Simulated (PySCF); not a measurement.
**One shape, several levels: C7H5N (isocyanobenzene)**

Wanted: a comparison of 6 runs (B3LYP/def2-SVP, BLYP/def2-SVP, CAM-B3LYP/def2-SVP, M06-2X/def2-SVP, SVWN5/def2-SVP, r2SCAN/def2-SVP) of C7H5N (isocyanobenzene). 

The calculation is run with PySCF 2.14.0.

## (1) Starting point

C7H5N: 13 atoms, total charge 0, spin state singlet. As SMILES, `[C-]#[N+]c1ccccc1`. Geometry: relaxed at PBE0-D4/def2-TZVP.

Bond lengths: C1–N2 1.168 Å, N2–C3 1.377 Å, C3–C4 1.391 Å, C4–C5 1.384 Å, C5–C6 1.388 Å, C6–C7 1.388 Å, C3–C8 1.391 Å, C7–C8 1.384 Å, C4–H9 1.083 Å, C5–H10 1.083 Å, C6–H11 1.083 Å, C7–H12 1.083 Å, C8–H13 1.083 Å. Some angles: C1–N2–C3 180.0°, N2–C3–C4 119.6°, N2–C3–C8 119.6°, C4–C3–C8 120.8°, C3–C4–C5 119.2°, C4–C5–C6 120.4°, C5–C6–C7 120.0°, C6–C7–C8 120.4°, C3–C8–C7 119.2°, C3–C4–H9 119.4°.

## (2) The energy at B3LYP/def2-SVP (run 1)

job.py

```python
from pyscf import gto, dft

system = gto.M(
    atom='''
C        1.834570      -1.063690       2.906070
N        1.238790      -0.718890       1.962220
C        0.536480      -0.311570       0.850000
C        0.153610       1.020010       0.729570
C       -0.551680       1.422080      -0.391120
C       -0.872980       0.506680      -1.383080
C       -0.486580      -0.819640      -1.253610
C        0.219150      -1.236750      -0.138690
H        0.413010       1.720330       1.513340
H       -0.851960       2.458500      -0.489080
H       -1.425270       0.827380      -2.258280
H       -0.735920      -1.536990      -2.026370
H        0.528770      -2.267430      -0.020960
''',
    spin=0,
    basis='def2-svp',
    verbose=3,
    max_memory=1860,
    charge=0,
)

ks = dft.RKS(system, xc='b3lyp')
ks.grids.level = 5
ks.conv_tol = 1e-10
ks.kernel()
if not ks.converged:
    ks = ks.newton().run(ks.mo_coeff, ks.mo_occ)

etot = ks.e_tot
print('E(%s) = %.9f' % ('B3LYP', etot))
```

Started as:

```console
OMP_NUM_THREADS=1 python job.py
```

Standard output:

```text
converged SCF energy = -324.224120221179
E(B3LYP) = -324.224120221
```

Wall time 47 s (1 thread of Intel Xeon at 2.70GHz, shared host); peak memory 0.87 GiB.

## (3) The energy at BLYP/def2-SVP (run 2)

input.py

```python
from pyscf import gto, dft

system = gto.Mole()
system.atom = '''
C      3.466835    -2.010083     5.491676
N      2.340974    -1.358505     3.708058
C      1.013800    -0.588782     1.606267
C      0.290281     1.927540     1.378687
C     -1.042524     2.687342    -0.739110
C     -1.649693     0.957486    -2.613642
C     -0.919503    -1.548895    -2.368980
C      0.414133    -2.337119    -0.262086
H      0.780476     3.250953     2.859798
H     -1.609971     4.645892    -0.924227
H     -2.693370     1.563522    -4.267531
H     -1.390687    -2.904490    -3.829284
H      0.999230    -4.284822    -0.039609
'''
system.verbose = 3
system.max_memory = 1860
system.unit = 'bohr'
system.basis = 'def2-svp'
system.build()

ks = dft.RKS(system)
ks.xc = 'blyp'
ks.grids.level = 5
ks.conv_tol = 1e-10
ks.kernel()
if not ks.converged:
    ks = ks.newton().run(ks.mo_coeff, ks.mo_occ)

etot = ks.e_tot
print(f'total energy: {etot:.8f} hartree')
```

Started as:

```console
OMP_NUM_THREADS=1 python input.py
```

Standard output:

```text
converged SCF energy = -324.093623608771
total energy: -324.09362361 hartree
```

Run time: 51 s. Hardware: 1 thread of Intel Xeon at 2.70GHz, shared host; peak memory 0.86 GiB.

Runs 3 to 5 aren't shown in full; the table further down has their settings and results.

## (4) The energy at r2SCAN/def2-SVP (run 6)

calc.py

```python
from pyscf import gto, dft

molecule = gto.Mole()
molecule.atom = [
    ('C', (1.834570, -1.063690, 2.906070)),
    ('N', (1.238790, -0.718890, 1.962220)),
    ('C', (0.536480, -0.311570, 0.850000)),
    ('C', (0.153610, 1.020010, 0.729570)),
    ('C', (-0.551680, 1.422080, -0.391120)),
    ('C', (-0.872980, 0.506680, -1.383080)),
    ('C', (-0.486580, -0.819640, -1.253610)),
    ('C', (0.219150, -1.236750, -0.138690)),
    ('H', (0.413010, 1.720330, 1.513340)),
    ('H', (-0.851960, 2.458500, -0.489080)),
    ('H', (-1.425270, 0.827380, -2.258280)),
    ('H', (-0.735920, -1.536990, -2.026370)),
    ('H', (0.528770, -2.267430, -0.020960)),
]
molecule.spin = 0
molecule.max_memory = 1860
molecule.verbose = 3
molecule.basis = 'def2-svp'
molecule.charge = 0
molecule.build()

mf = dft.RKS(molecule, xc='r2scan')
mf.grids.level = 5
mf.conv_tol = 1e-10
mf.kernel()
if not mf.converged:
    mf = mf.newton().run(mf.mo_coeff, mf.mo_occ)

etot = mf.e_tot
print('E = %.10f Eh' % etot)
```

Started as:

```console
OMP_NUM_THREADS=1 python calc.py
```

Standard output:

```text
converged SCF energy = -324.026335473523
E = -324.0263354735 Eh
```

Run time: 88 s. Hardware: 1 thread of Intel Xeon at 2.70GHz, shared host; peak memory 0.94 GiB.

## (5) The series

```csv
run,level,energy (Eh),dipole moment (D),HOMO energy (eV),LUMO energy (eV),wall time
1,B3LYP/def2-SVP,-324.224120,4.06,-7.34,-1.39,47 s
2,BLYP/def2-SVP,-324.093624,4.13,-6.37,-1.92,51 s
3,CAM-B3LYP/def2-SVP,-324.041079,3.99,-8.73,-0.10,86 s
4,M06-2X/def2-SVP,-324.083549,3.97,-8.66,-0.41,83 s
5,SVWN5/def2-SVP,-321.308649,4.25,-6.82,-2.37,27 s
6,r2SCAN/def2-SVP,-324.026335,4.16,-6.84,-2.04,88 s
```

## (6) Outcome

| quantity | value |
| --- | --- |
| run 6: total energy | -324.02634 Eh |
| run 6: dipole moment | 4.16 D |
| run 6: HOMO energy | -6.84 eV |
| run 6: LUMO energy | -2.04 eV |
| run 6: HOMO–LUMO gap | 4.80 eV |

**Reading.** The dipole moment (its size) runs from 3.97 D (M06-2X/def2-SVP) to 4.25 D (SVWN5/def2-SVP). The HOMO–LUMO gap runs from 4.45 eV (BLYP/def2-SVP) to 8.63 eV (CAM-B3LYP/def2-SVP). Totals of different functionals can't be ranked against each other. All runs together took 6.4 min, the longest 88 s.
